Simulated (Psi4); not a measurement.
**wB97M-V/6-31G(d) (spherical functions) run of CH2BCl2F (SMILES FB(Cl)CCl)**

What is the energy change on altering one bond length of CH2BCl2F at wB97M-V/6-31G* (spherical functions)? 

The calculation is run with Psi4 1.11.

1 further run of the same task is left out (set aside as unsound or not needed). Runs told in other sessions of the task aren't counted.

### Step 1. Starting point

CH2BCl2F has 7 atoms, charge 0, and is taken as a singlet. As SMILES, `FB(Cl)CCl`. The coordinates come from a PBE0-D4/def2-TZVP relaxation. This is one conformer, not always the lowest.

Bond lengths: F1–B2 1.315 Å, B2–Cl3 1.747 Å, B2–C4 1.569 Å, C4–Cl5 1.795 Å, C4–H6 1.089 Å, C4–H7 1.087 Å. Angles: F1–B2–Cl3 118.1°, F1–B2–C4 120.1°, Cl3–B2–C4 121.8°, B2–C4–Cl5 103.6°, B2–C4–H6 113.2°, B2–C4–H7 114.4°, Cl5–C4–H6 107.3°, Cl5–C4–H7 107.4°, H6–C4–H7 110.3°.

### Step 2. The energy at wB97M-V/6-31G(d) (spherical functions)

The input, input.inp:

```
memory 2200 MB

molecule mol {
  F      2.73896905    -1.45168761     1.92506400
  B      0.67066380    -1.41143644     0.54820955
  Cl    -0.46959694    -4.27777303    -0.63022366
  C     -0.67406531     1.16426027    -0.04006219
  Cl     0.91595025     2.27485231    -2.82211699
  H     -0.39608660     2.57815335     1.43033370
  H     -2.67018301     0.99512978    -0.49756489
  units au
  symmetry c1
  no_reorient
  no_com
}

set basis 6-31G*
set puream true
set e_convergence 1e-09
set d_convergence 1e-08
set scf_type pk
set dft_radial_points 99
set dft_spherical_points 590

energy("wb97m-v")
```

Command:

```sh
$ psi4 input.inp input.out -n 1
```

input.out:

```text
[...]
  Running in c1 symmetry.
[...]
  Nuclear repulsion =  251.699498220549827
[...]
  Multiplicity = 1
[...]
  Nalpha       = 28
  Nbeta        = 28
[...]
    Number of basis functions: 82
[...]
   @RKS iter   1: -1084.30355800420716   -3.91481e-01   4.57755e-03 DIIS/ADIIS
[...]
   @RKS iter  12: -1084.36872680204010   -4.77485e-12   6.21247e-09 DIIS
[...]
    Orbital Energies [Eh]
    ---------------------
    Doubly Occupied:
       1A   -101.874453     2A   -101.873096     3A    -24.949298
       4A    -10.408895     5A     -9.656259     6A     -9.652073
       7A     -7.359011     8A     -7.357806     9A     -7.354333
      10A     -7.352672    11A     -7.348198    12A     -7.347853
      13A     -7.021609    14A     -1.372189    15A     -0.995873
      16A     -0.971905    17A     -0.809619    18A     -0.685457
      19A     -0.613694    20A     -0.601329    21A     -0.588994
      22A     -0.553537    23A     -0.526339    24A     -0.484471
      25A     -0.451380    26A     -0.435900    27A     -0.408600
      28A     -0.397792
[...]
  @RKS Final Energy: -1084.36872680204010
   => Energetics <=
    Nuclear Repulsion Energy =            251.6994982205498275
    One-Electron Energy =               -1996.6239357153026504
    Two-Electron Energy =                 718.8909280147912568
    DFT Exchange-Correlation Energy =     -58.5638722226990396
    Empirical Dispersion Energy =           0.0000000000000000
    VV10 Nonlocal Energy =                  0.2286549006206421
    Total Energy =                      -1084.3687268020401007
[...]
 Multipole Moments:
 ------------------------------------------------------------------------------------
     Multipole            Electronic (a.u.)      Nuclear  (a.u.)        Total (a.u.)
 ------------------------------------------------------------------------------------
 L = 1.  Multiply by 2.5417464519 to convert [e a0] to [Debye]
 Dipole X            :        -28.9572194           28.4813852           -0.4758341
 Dipole Y            :         43.8669542          -43.6131782            0.2537760
 Dipole Z            :         38.4501887          -37.9307716            0.5194171
 Magnitude           :                                                    0.7487419
[...]
```

Run time: 2.9 min. Hardware: 1 thread of AMD EPYC 7R43 (Zen 3), shared host; peak memory 1.3 GiB.

### Step 3. The distorted shape, same level

The input, run.py:

```python
import psi4

psi4.set_memory(2200000000)
psi4.set_num_threads(1)
psi4.core.set_output_file('psi4.out', False)

m = psi4.geometry("""
F      3.33781947    -1.40094657     2.06231859
B      1.26951423    -1.36069541     0.68546414
Cl     0.12925349    -4.22703199    -0.49296907
C     -0.07521488     1.21500130     0.09719239
Cl     1.51480068     2.32559334    -2.68486241
H      0.20276383     2.62889439     1.56758829
H     -2.67018301     0.99512978    -0.49756489
units au
symmetry c1
""")

psi4.set_options({
    'basis': '6-31G*',
    'reference': 'rks',
    'puream': True,
    'e_convergence': 1e-09,
    'd_convergence': 1e-08,
    'scf_type': 'pk',
    'dft_radial_points': 99,
    'dft_spherical_points': 590,
})

energy_value, wavefunction = psi4.energy('WB97M-V', return_wfn=True)
print('E =', round(energy_value, 9))
for k, v in sorted(psi4.core.scalar_variables().items()):
    print(f'{k:45s} {v:18.10f}')
```

Command:

```sh
$ python run.py
```

psi4.out:

```text
[...]
  Running in c1 symmetry.
[...]
  Nuclear repulsion =  250.303041124229225
[...]
  Multiplicity = 1
[...]
  Nalpha       = 28
  Nbeta        = 28
[...]
    Number of basis functions: 82
[...]
   @RKS iter   1: -1084.26554841011693   -5.01188e-01   4.42922e-03 DIIS/ADIIS
[...]
   @RKS iter  12: -1084.33082969696784   -8.18545e-12   7.15328e-09 DIIS
[...]
    Orbital Energies [Eh]
    ---------------------
    Doubly Occupied:
       1A   -101.876208     2A   -101.873581     3A    -24.951481
       4A    -10.435558     5A     -9.655359     6A     -9.655060
       7A     -7.360806     8A     -7.358132     9A     -7.353451
      10A     -7.351739    11A     -7.351183    12A     -7.350852
      13A     -7.023726    14A     -1.374206    15A     -0.994440
      16A     -0.971280    17A     -0.796003    18A     -0.683800
      19A     -0.607158    20A     -0.602775    21A     -0.590203
      22A     -0.532532    23A     -0.513112    24A     -0.485492
      25A     -0.450437    26A     -0.434385    27A     -0.403128
      28A     -0.397061
[...]
  @RKS Final Energy: -1084.33082969696784
   => Energetics <=
    Nuclear Repulsion Energy =            250.3030411242292246
    One-Electron Energy =               -1993.8372361249244022
    Two-Electron Energy =                 717.4653775190010947
    DFT Exchange-Correlation Energy =     -58.4904422831114985
    Empirical Dispersion Energy =           0.0000000000000000
    VV10 Nonlocal Energy =                  0.2284300678377658
    Total Energy =                      -1084.3308296969678395
[...]
 Multipole Moments:
 ------------------------------------------------------------------------------------
     Multipole            Electronic (a.u.)      Nuclear  (a.u.)        Total (a.u.)
 ------------------------------------------------------------------------------------
 L = 1.  Multiply by 2.5417464519 to convert [e a0] to [Debye]
 Dipole X            :          2.7841203           -3.1960254           -0.4119051
 Dipole Y            :         -3.0620108            3.3318541            0.2698433
 Dipole Z            :          0.3382520            0.1600446            0.4982966
 Magnitude           :                                                    0.7005574
[...]
```

The script printed:

```text
E = -1084.330829697
CURRENT ENERGY                                  -1084.3308296970
CURRENT REFERENCE ENERGY                        -1084.3308296970
DD SOLVATION ENERGY                                 0.0000000000
DFT FUNCTIONAL TOTAL ENERGY                     -1084.3308296970
DFT TOTAL ENERGY                                -1084.3308296970
DFT VV10 ENERGY                                     0.2284300678
DFT XC ENERGY                                     -58.4904422831
GRID ELECTRONS ALPHA                               27.9999999664
GRID ELECTRONS BETA                                27.9999999664
GRID ELECTRONS TOTAL                               55.9999999328
NUCLEAR REPULSION ENERGY                          250.3030411242
ONE-ELECTRON ENERGY                             -1993.8372361249
PCM POLARIZATION ENERGY                             0.0000000000
PE ENERGY                                           0.0000000000
SCF ITERATION ENERGY                            -1084.3308296970
SCF ITERATIONS                                     12.0000000000
SCF TOTAL ENERGY                                -1084.3308296970
TWO-ELECTRON ENERGY                               717.4653775190
XC GRID RADIAL POINTS                              99.0000000000
XC GRID SPHERICAL POINTS                          590.0000000000
XC GRID TOTAL POINTS                           380815.0000000000
```

It took 2.5 min on 1 thread of AMD EPYC 7R43 (Zen 3), shared host; peak memory 1.3 GiB.

### Step 4. Summary of results

At wB97M-V/6-31G* (spherical functions):

| quantity | value |
| --- | --- |
| first shape: total energy | -1084.36873 Eh |
| first shape: dipole moment | 1.90 D |
| first shape: HOMO energy | -10.82 eV |
| first shape: LUMO energy | 1.08 eV |
| first shape: HOMO–LUMO gap | 11.91 eV |
| distorted shape: total energy | -1084.33083 Eh |
| distorted shape: dipole moment | 1.78 D |
| distorted shape: HOMO energy | -10.80 eV |
| distorted shape: LUMO energy | 1.06 eV |
| distorted shape: HOMO–LUMO gap | 11.86 eV |
| energy change with the C4–H7 bond stretched from 1.087 to 1.414 Å | 1.031 eV |

**Reading.** With the C4–H7 bond stretched from 1.087 to 1.414 Å the energy rises by 1.03 eV (99 kJ/mol). The first shape isn't relaxed at this level, so the change isn't measured from a minimum.
